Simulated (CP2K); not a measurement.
**GFN2-xTB run of C3H8SSi (SMILES CSC1C[SiH2]1)**

What is the energy difference between two shapes of C3H8SSi at GFN2-xTB? 

Program for the calculation: CP2K 2026.2.

4 further runs of the same task are left out: 2 that didn't finish, 2 set aside as unsound or not needed.

## Step 1: Starting point

C3H8SSi has 13 atoms, charge 0, and is taken as a singlet. SMILES: `CSC1C[SiH2]1`. The shape is that of a GFN2-xTB optimisation. This is one conformer, not always the lowest.

Bond lengths: C1–S2 1.820 Å, S2–C3 1.795 Å, C3–C4 1.533 Å, C3–Si5 1.893 Å, C4–Si5 1.884 Å, C1–H6 1.087 Å, C1–H7 1.086 Å, C1–H8 1.085 Å, C3–H9 1.084 Å, C4–H10 1.082 Å, C4–H11 1.082 Å, Si5–H12 1.451 Å, Si5–H13 1.447 Å. Some angles: C1–S2–C3 99.1°, S2–C3–C4 117.2°, S2–C3–Si5 120.3°, C4–C3–Si5 65.7°, C3–C4–Si5 66.4°, C3–Si5–C4 47.9°, S2–C1–H6 109.3°, S2–C1–H7 109.4°, S2–C1–H8 107.0°, S2–C3–H9 110.4°.

## Step 2: A single-point energy at GFN2-xTB

File molecule.xyz:

```xyz
13

C     -0.772910    -0.761210     2.026100
S     -0.678110     0.836990     1.160430
C      0.553480     0.418770    -0.076400
C      0.098240    -0.455150    -1.250300
Si     0.562770     1.300190    -1.751220
H      0.186800    -0.977230     2.488590
H     -1.038890    -1.539890     1.316830
H     -1.541600    -0.665810     2.785780
H      1.485530     0.136880     0.399710
H      0.730970    -1.302520    -1.479100
H     -0.948060    -0.732240    -1.237980
H      1.868930     1.508110    -2.348590
H     -0.507160     2.233110    -2.033850
```

File job.inp:

```
&GLOBAL
 PROJECT job
 RUN_TYPE ENERGY
 PRINT_LEVEL MEDIUM
&END GLOBAL
&FORCE_EVAL
 METHOD QS
 &DFT
  CHARGE 0
  MULTIPLICITY 1
  &QS
   METHOD XTB
   EPS_DEFAULT 1.0E-10
   &XTB
    GFN_TYPE TBLITE
    &TBLITE
     METHOD GFN2
    &END TBLITE
    CHECK_ATOMIC_CHARGES F
   &END XTB
  &END QS
  &POISSON
   PERIODIC NONE
   POISSON_SOLVER ANALYTIC
  &END POISSON
  &SCF
   SCF_GUESS ATOMIC
   EPS_SCF 1.0E-07
   MAX_SCF 150
   ADDED_MOS 4
   &DIAGONALIZATION
    ALGORITHM STANDARD
   &END DIAGONALIZATION
   &MIXING
    METHOD DIRECT_P_MIXING
    ALPHA 0.4
   &END MIXING
   &SMEAR ON
    METHOD FERMI_DIRAC
    ELECTRONIC_TEMPERATURE [K] 300
   &END SMEAR
  &END SCF
  &PRINT
   &MOMENTS
    PERIODIC F
    REFERENCE COM
    MAX_MOMENT 1
   &END MOMENTS
   &MO ON
    ENERGIES T
    OCCUPATION_NUMBERS T
    NDIGITS 6
    &EACH
     QS_SCF 0
    &END EACH
    ADD_LAST NUMERIC
   &END MO
   &HIRSHFELD OFF
   &END HIRSHFELD
  &END PRINT
 &END DFT
 &SUBSYS
  &CELL
   ABC [angstrom] 19.4 19.8 21.1
   PERIODIC NONE
  &END CELL
  &TOPOLOGY
   COORD_FILE_NAME molecule.xyz
   COORD_FILE_FORMAT XYZ
   &CENTER_COORDINATES
   &END CENTER_COORDINATES
  &END TOPOLOGY
 &END SUBSYS
&END FORCE_EVAL
```

Launch:

```
OMP_NUM_THREADS=1 cp2k.psmp job.inp > job.out
```

The program printed:

```text
CP2K| version string:                                       CP2K version 2026.2
[...]
 GLOBAL| Method name                                                        CP2K
[...]
 GLOBAL| Run type                                                         ENERGY
[...]
                             - Atoms:                                         13
[...]
                             - Spherical basis functions:                     38
[...]
 Number of electrons:                                                         30
[...]
  *** SCF run converged in    24 steps ***
[...]
  Fermi energy:                                                -0.24867289384057
[...]
 TB_DIPOLE| Moment [Debye]          0.82820428      -0.05206465      -1.99928712
 TB_DIPOLE| Derivative [a.u.]       0.00000000       0.00000000       0.00000000
[...]
 ENERGY| Total FORCE_EVAL ( QS ) energy [hartree]            -15.408748041354423
[...]
```

It took 0.3 s on 1 thread of Arm Neoverse V1, shared host.

## Step 3: The distorted shape, same level

molecule.xyz: that of step 2 with these lines changed.

```diff
@@ -4,3 +4,3 @@
 S     -0.678110     0.836990     1.160430
-C      0.553480     0.418770    -0.076400
+C      0.712820     0.724654     0.334481
 C      0.098240    -0.455150    -1.250300
```

File job.inp:

```
&GLOBAL
   PROJECT_NAME job
   RUN_TYPE ENERGY
   PRINT_LEVEL MEDIUM
&END GLOBAL
&FORCE_EVAL
   METHOD QUICKSTEP
   &DFT
      CHARGE 0
      MULTIPLICITY 1
      &QS
         METHOD XTB
         EPS_DEFAULT 1.0E-10
         &XTB
            GFN_TYPE TBLITE
            &TBLITE
               METHOD GFN2
            &END TBLITE
            CHECK_ATOMIC_CHARGES F
         &END XTB
      &END QS
      &POISSON
         PERIODIC NONE
         POISSON_SOLVER ANALYTIC
      &END POISSON
      # SCF settings
      &SCF
         SCF_GUESS ATOMIC
         EPS_SCF 1.0E-07
         MAX_SCF 150
         ADDED_MOS 4
         &DIAGONALIZATION
            ALGORITHM STANDARD
         &END DIAGONALIZATION
         &MIXING
            METHOD DIRECT_P_MIXING
            ALPHA 0.4
         &END MIXING
         &SMEAR ON
            METHOD FERMI_DIRAC
            ELECTRONIC_TEMPERATURE [K] 300
         &END SMEAR
      &END SCF
      &PRINT
         &MOMENTS
            PERIODIC F
            REFERENCE COM
            MAX_MOMENT 1
         &END MOMENTS
         &MO ON
            ENERGIES T
            OCCUPATION_NUMBERS T
            NDIGITS 6
            &EACH
               QS_SCF 0
            &END EACH
            ADD_LAST NUMERIC
         &END MO
         &HIRSHFELD OFF
         &END HIRSHFELD
      &END PRINT
   &END DFT
   # structure
   &SUBSYS
      # box in angstrom
      &CELL
         ABC [angstrom] 19.4 19.8 21.1
         PERIODIC NONE
      &END CELL
      &TOPOLOGY
         COORD_FILE_NAME molecule.xyz
         COORD_FILE_FORMAT XYZ
         &CENTER_COORDINATES
         &END CENTER_COORDINATES
      &END TOPOLOGY
   &END SUBSYS
&END FORCE_EVAL
```

Launch:

```
OMP_NUM_THREADS=1 cp2k.psmp -i job.inp -o job.out
```

The program printed:

```text
CP2K| version string:                                       CP2K version 2026.2
[...]
 GLOBAL| Method name                                                        CP2K
[...]
 GLOBAL| Run type                                                         ENERGY
[...]
                             - Atoms:                                         13
[...]
                             - Spherical basis functions:                     38
[...]
 Number of electrons:                                                         30
[...]
  *** SCF run converged in    23 steps ***
[...]
  Fermi energy:                                                -0.25480499127221
[...]
 TB_DIPOLE| Moment [Debye]          0.63813836       0.25715332      -1.28034536
 TB_DIPOLE| Derivative [a.u.]       0.00000000       0.00000000       0.00000000
[...]
 ENERGY| Total FORCE_EVAL ( QS ) energy [hartree]            -15.322652806781175
[...]
```

Wall time 0.3 s (1 thread of Arm Neoverse V1, shared host).

## Step 4: Outcome

Level: GFN2-xTB.

| quantity | value |
| --- | --- |
| first shape: total energy | -15.40875 Eh |
| first shape: dipole moment (from atomic charges alone) | 2.16 D |
| first shape: HOMO energy | -9.39 eV |
| first shape: LUMO energy | -5.87 eV |
| first shape: HOMO–LUMO gap | 3.52 eV |
| distorted shape: total energy | -15.32265 Eh |
| distorted shape: dipole moment (from atomic charges alone) | 1.45 D |
| distorted shape: HOMO energy | -8.93 eV |
| distorted shape: LUMO energy | -6.04 eV |
| distorted shape: HOMO–LUMO gap | 2.89 eV |
| energy change with the atoms displaced | 2.343 eV |

**Reading.** With the atoms displaced the energy rises by 2.34 eV (54 kcal/mol). The dipole (distorted shape) comes from point charges on the atoms alone, without atomic dipoles, so it is partial.
